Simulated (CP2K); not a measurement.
# GaN3H6 (SMILES [NH2][Ga]([NH2])[NH2]), step by step

Aim: a geometry optimisation (GFN2-xTB), then a short trajectory (GFN2-xTB) of GaN3H6. 

Program for the calculation: CP2K 2026.2.

1 further run of the same task is left out (it didn't finish).

**1. The molecule**

The species is GaN3H6 (10 atoms), meant as a singlet with charge 0. SMILES: `[NH2][Ga]([NH2])[NH2]`. Geometry: a GFN2-xTB relaxation, a rough one for these elements and not checked as a minimum. The run starts from this shape.

Bond lengths: N1–Ga2 1.833 Å, Ga2–N3 1.837 Å, Ga2–N4 1.832 Å, N1–H5 1.013 Å, N1–H6 1.014 Å, N3–H7 1.015 Å, N3–H8 1.015 Å, N4–H9 1.013 Å, N4–H10 1.014 Å. Some angles: N1–Ga2–N3 119.9°, N1–Ga2–N4 120.1°, N3–Ga2–N4 119.8°, Ga2–N1–H5 119.0°, Ga2–N1–H6 119.5°, Ga2–N3–H7 117.7°, Ga2–N3–H8 117.8°, Ga2–N4–H9 119.9°, Ga2–N4–H10 119.2°, H5–N1–H6 108.6°.

**2. A structure relaxation at GFN2-xTB (run 1)**

Input file calc.inp:

```
&FORCE_EVAL
   METHOD Quickstep
   &DFT
      &QS
         METHOD XTB
         EPS_DEFAULT 1.0E-10
         &XTB
            GFN_TYPE TBLITE
            &TBLITE
               METHOD GFN2
            &END TBLITE
            CHECK_ATOMIC_CHARGES F
         &END XTB
      &END QS
      &POISSON
         PERIODIC NONE
         POISSON_SOLVER ANALYTIC
      &END POISSON
      &SCF
         SCF_GUESS ATOMIC
         EPS_SCF 1.0E-06
         MAX_SCF 150
         ADDED_MOS 2
         &DIAGONALIZATION
            ALGORITHM STANDARD
         &END DIAGONALIZATION
         &MIXING
            METHOD DIRECT_P_MIXING
            ALPHA 0.4
         &END MIXING
         &SMEAR ON
            METHOD FERMI_DIRAC
            ELECTRONIC_TEMPERATURE [K] 300
         &END SMEAR
      &END SCF
      &PRINT
         &MOMENTS
            PERIODIC F
            REFERENCE COM
            MAX_MOMENT 1
         &END MOMENTS
         &MULLIKEN OFF
         &END MULLIKEN
         &HIRSHFELD OFF
         &END HIRSHFELD
      &END PRINT
   &END DFT
   &SUBSYS
      &CELL
         ABC 16.6 16.6 13.4
         PERIODIC NONE
      &END CELL
      &COORD
         N     -1.297160     1.252480    -0.331470
         Ga    -0.002310     0.000030     0.006810
         N     -0.437990    -1.784690     0.025540
         N      1.692770     0.527900     0.457730
         H     -2.133980     0.971770    -0.828760
         H     -1.027850     2.176860    -0.647990
         H     -1.412150    -2.031300     0.166470
         H      0.131460    -2.405470     0.591450
         H      2.035460     1.434070     0.160780
         H      2.451750    -0.141650     0.399430
      &END COORD
      &TOPOLOGY
         &CENTER_COORDINATES
         &END CENTER_COORDINATES
      &END TOPOLOGY
   &END SUBSYS
&END FORCE_EVAL

&MOTION
   &GEO_OPT
      OPTIMIZER BFGS
      MAX_ITER 100
      MAX_FORCE 4.5E-04
      RMS_FORCE 3.0E-04
   &END GEO_OPT
   &PRINT
      &TRAJECTORY
         &EACH
            GEO_OPT 1
         &END EACH
      &END TRAJECTORY
      &FORCES ON
         &EACH
            GEO_OPT 1
         &END EACH
      &END FORCES
      &RESTART OFF
      &END RESTART
      &RESTART_HISTORY OFF
      &END RESTART_HISTORY
   &END PRINT
&END MOTION

&GLOBAL
   PROJECT_NAME calc
   RUN_TYPE GEO_OPT
   PRINT_LEVEL LOW
&END GLOBAL
```

Run with:

```bash
$ OMP_NUM_THREADS=1 cp2k.psmp -i calc.inp > calc.out 2>&1
```

Log:

```text
CP2K| version string:                                       CP2K version 2026.2
[...]
 GLOBAL| Method name                                                        CP2K
[...]
 GLOBAL| Run type                                                        GEO_OPT
[...]
                             - Atoms:                                         10
[...]
                             - Spherical basis functions:                     27
[...]
 Number of electrons:                                                         24
[...]
  *** SCF run converged in    14 steps ***
[...]
 ENERGY| Total FORCE_EVAL ( QS ) energy [hartree]            -13.022178750101235
[...]
 OPT| Step number                                                              0
[...]
 OPT| Total energy [hartree]                                      -13.0221787501
[...]
 OPT| Step number                                                              1
[...]
 OPT| Total energy [hartree]                                      -13.0221799639
[...]
 ***                    GEOMETRY OPTIMIZATION COMPLETED                      ***
[...]
  *** SCF run converged in     1 steps ***
[...]
  Fermi energy:                                                -0.26300426364801
[...]
 TB_DIPOLE| Moment [Debye]          0.10399051       0.00184448      -0.38388073
 TB_DIPOLE| Derivative [a.u.]       0.00000000       0.00000000       0.00000000
 ENERGY| Total FORCE_EVAL ( QS ) energy [hartree]            -13.022179963893272
[...]
```

Run time: 0.5 s. Hardware: 1 thread of Arm Neoverse N1, shared host; peak memory 0.14 GiB.

**3. A short trajectory at GFN2-xTB (NVE dynamics) (run 2)**

Input file molecule.xyz:

```xyz
10

N      6.844522     9.666678     6.486260
Ga     8.138853     8.414163     6.825782
N      7.702937     6.629651     6.844436
N      9.833978     8.942218     7.276287
H      6.006790     9.385753     5.990136
H      7.113062    10.591603     6.170937
H      6.729089     6.382869     6.985262
H      8.272479     6.009008     7.409765
H     10.176879     9.848369     6.979708
H     10.592561     8.272740     7.217966
```

Input file cp2k_ase.py:

```python
import numpy as np
from ase.io import read
from ase.calculators.cp2k import CP2K
from ase import units
from ase.md.verlet import VelocityVerlet
from ase.md.velocitydistribution import MaxwellBoltzmannDistribution, Stationary, ZeroRotation

atoms = read("molecule.xyz")
atoms.set_cell([16.6, 16.6, 13.4])
atoms.center()
inp = """
&FORCE_EVAL
  METHOD QUICKSTEP
  &DFT
    CHARGE 0
    MULTIPLICITY 1
    # Quickstep
    &QS
      METHOD XTB
      EPS_DEFAULT 1.0E-10
      &XTB
        GFN_TYPE TBLITE
        &TBLITE
          METHOD GFN2
        &END TBLITE
        CHECK_ATOMIC_CHARGES F
      &END XTB
    &END QS
    # no periodic images
    &POISSON
      PERIODIC NONE
      POISSON_SOLVER ANALYTIC
    &END POISSON
    &SCF
      SCF_GUESS ATOMIC
      EPS_SCF 1.0E-06
      MAX_SCF 150
      ADDED_MOS 2
      &DIAGONALIZATION
        ALGORITHM STANDARD
      &END DIAGONALIZATION
      &MIXING
        METHOD DIRECT_P_MIXING
        ALPHA 0.4
      &END MIXING
      &SMEAR ON
        METHOD FERMI_DIRAC
        ELECTRONIC_TEMPERATURE [K] 300
      &END SMEAR
    &END SCF
    # extra output
    &PRINT
      &MOMENTS
        PERIODIC F
        REFERENCE COM
        MAX_MOMENT 1
      &END MOMENTS
      &MULLIKEN OFF
      &END MULLIKEN
      &HIRSHFELD OFF
      &END HIRSHFELD
    &END PRINT
  &END DFT
  &SUBSYS
  &END SUBSYS
&END FORCE_EVAL
"""
calculator = CP2K(command="cp2k.psmp -s", label="mol", inp=inp, basis_set=None, basis_set_file=None, potential_file=None, pseudo_potential=None, xc=None, cutoff=None, max_scf=None, charge=None, uks=False,
            force_eval_method=None, print_level="LOW", poisson_solver=None, stress_tensor=False)
atoms.calc = calculator
MaxwellBoltzmannDistribution(atoms, temperature_K=100, rng=np.random.default_rng(5053))
Stationary(atoms)
ZeroRotation(atoms)
dyn = VelocityVerlet(atoms, timestep=0.5 * units.fs, trajectory="md.traj")
def report():
    print(f"{dyn.nsteps:4d} {atoms.get_potential_energy():16.6f} {atoms.get_kinetic_energy():10.6f} {atoms.get_temperature():8.1f}")
dyn.attach(report)
print("step   Epot/eV   Ekin/eV   T/K")
dyn.run(80)
```

Run with:

```bash
$ OMP_NUM_THREADS=1 python cp2k_ase.py
```

Log:

```text
cp2k_ase.py:71: DeprecationWarning: Use thermalize_momenta
  MaxwellBoltzmannDistribution(atoms, temperature_K=100, rng=np.random.default_rng(5053))
step   Epot/eV   Ekin/eV   T/K
   0      -354.351538   0.087974     68.1
   1      -354.349080   0.085560     66.2
   2      -354.342504   0.079123     61.2
   3      -354.334007   0.070808     54.8
   4      -354.326420   0.063366     49.0
   5      -354.321981   0.058967     45.6
   6      -354.321323   0.058231     45.0
   7      -354.323262   0.060022     46.4
   8      -354.325494   0.062111     48.1
   9      -354.325774   0.062319     48.2
  10      -354.322926   0.059494     46.0
  11      -354.317254   0.053924     41.7
  12      -354.310302   0.047110     36.4
  13      -354.304199   0.041131     31.8
  14      -354.300889   0.037893     29.3
  15      -354.301493   0.038493     29.8
  16      -354.305944   0.042863     33.2
  17      -354.312977   0.049761     38.5
  18      -354.320463   0.057094     44.2
  19      -354.326039   0.062553     48.4
  20      -354.327910   0.064386     49.8
  21      -354.325552   0.062093     48.0
  22      -354.320032   0.056720     43.9
  23      -354.313664   0.050517     39.1
  24      -354.309020   0.045977     35.6
  25      -354.307709   0.044656     34.5
  26      -354.309574   0.046404     35.9
  27      -354.312809   0.049478     38.3
  28      -354.314910   0.051454     39.8
  29      -354.313896   0.050405     39.0
  30      -354.309172   0.045746     35.4
  31      -354.301691   0.038399     29.7
  32      -354.293504   0.030364     23.5
  33      -354.286980   0.023961     18.5
  34      -354.284013   0.021047     16.3
  35      -354.285438   0.022443     17.4
  36      -354.290794   0.027695     21.4
  37      -354.298459   0.035213     27.2
  38      -354.306147   0.042759     33.1
  39      -354.311659   0.048183     37.3
  40      -354.313688   0.050219     38.9
  41      -354.312396   0.049030     37.9
  42      -354.309432   0.046223     35.8
  43      -354.307245   0.044170     34.2
  44      -354.307909   0.044873     34.7
  45      -354.312024   0.048908     37.8
  46      -354.318352   0.055076     42.6
  47      -354.324408   0.060969     47.2
  48      -354.327639   0.064107     49.6
  49      -354.326541   0.063018     48.8
  50      -354.321192   0.057770     44.7
  51      -354.313099   0.049825     38.5
  52      -354.304553   0.041424     32.0
  53      -354.297829   0.034799     26.9
  54      -354.294484   0.031480     24.4
  55      -354.294931   0.031876     24.7
  56      -354.298366   0.035200     27.2
  57      -354.303041   0.039737     30.7
  58      -354.306842   0.043426     33.6
  59      -354.308055   0.044596     34.5
  60      -354.306080   0.042675     33.0
  61      -354.301807   0.038536     29.8
  62      -354.297371   0.034260     26.5
  63      -354.295251   0.032243     24.9
  64      -354.297049   0.034032     26.3
  65      -354.302611   0.039470     30.5
  66      -354.310006   0.046682     36.1
  67      -354.316397   0.052915     40.9
  68      -354.319297   0.055745     43.1
  69      -354.317549   0.054031     41.8
  70      -354.311639   0.048238     37.3
  71      -354.303352   0.040101     31.0
  72      -354.295033   0.031917     24.7
  73      -354.288782   0.025741     19.9
  74      -354.285808   0.022768     17.6
  75      -354.286117   0.023004     17.8
  76      -354.288556   0.025319     19.6
  77      -354.291211   0.027845     21.5
  78      -354.292094   0.028643     22.2
  79      -354.289936   0.026486     20.5
  80      -354.284832   0.021484     16.6
```

mol.out, cut to the lines that bear on the results:

```text
CP2K| version string:                                       CP2K version 2026.2
[...]
 GLOBAL| Method name                                                        CP2K
[...]
 GLOBAL| Run type                                                   ENERGY_FORCE
[...]
  Fermi energy:                                                -0.26335854080478
[...]
 TB_DIPOLE| Moment [Debye]          0.06392671       0.01258581      -0.32067880
 TB_DIPOLE| Derivative [a.u.]       0.00000000       0.00000000       0.00000000
 ENERGY| Total FORCE_EVAL ( QS ) energy [hartree]            -13.021222880840988
[...]
 Number of electrons:                                                         24
[...]
```

Wall time 4.8 s (1 thread of Arm Neoverse N1, shared host); peak memory 0.14 GiB.

Steps, from the record of the run:

```tsv
step	potential energy change (eV)	largest force (eV/Å)	temperature (K)
0	0.0000	0.0113	68
4	0.0251	0.9492	49
8	0.0260	0.6038	48
12	0.0412	0.8532	36
16	0.0456	0.9580	33
20	0.0236	0.6589	50
24	0.0425	1.1355	36
28	0.0366	0.7503	40
32	0.0580	1.1608	23
36	0.0607	1.2014	21
40	0.0378	0.6007	39
44	0.0436	1.1396	35
48	0.0239	0.3525	50
52	0.0470	0.9464	32
56	0.0532	0.8890	27
60	0.0455	0.7065	33
64	0.0545	1.0072	26
68	0.0322	0.5227	43
72	0.0565	0.9354	25
76	0.0630	0.7116	20
80	0.0667	0.7268	17
```

**4. Summary of results**

```
                                                  quantity         value
                  run 1, GFN2-xTB: total energy at the end  -13.02218 Eh
run 1, GFN2-xTB: dipole moment (from atomic charges alone)        0.40 D
       run 2, GFN2-xTB: potential energy of the last frame  -13.01973 Eh
```

In words: The dipole (run 1, GFN2-xTB) comes from point charges on the atoms alone, without atomic dipoles, so it is partial. The optimisation (run 1, GFN2-xTB) took 1 steps and changed the energy by -0.000 eV. The run spans only 40 fs, so it is not equilibrated: the temperature averages 32 K over its second half, against 68 K at the start, as kinetic energy flows into the vibrations of a start near a minimum.
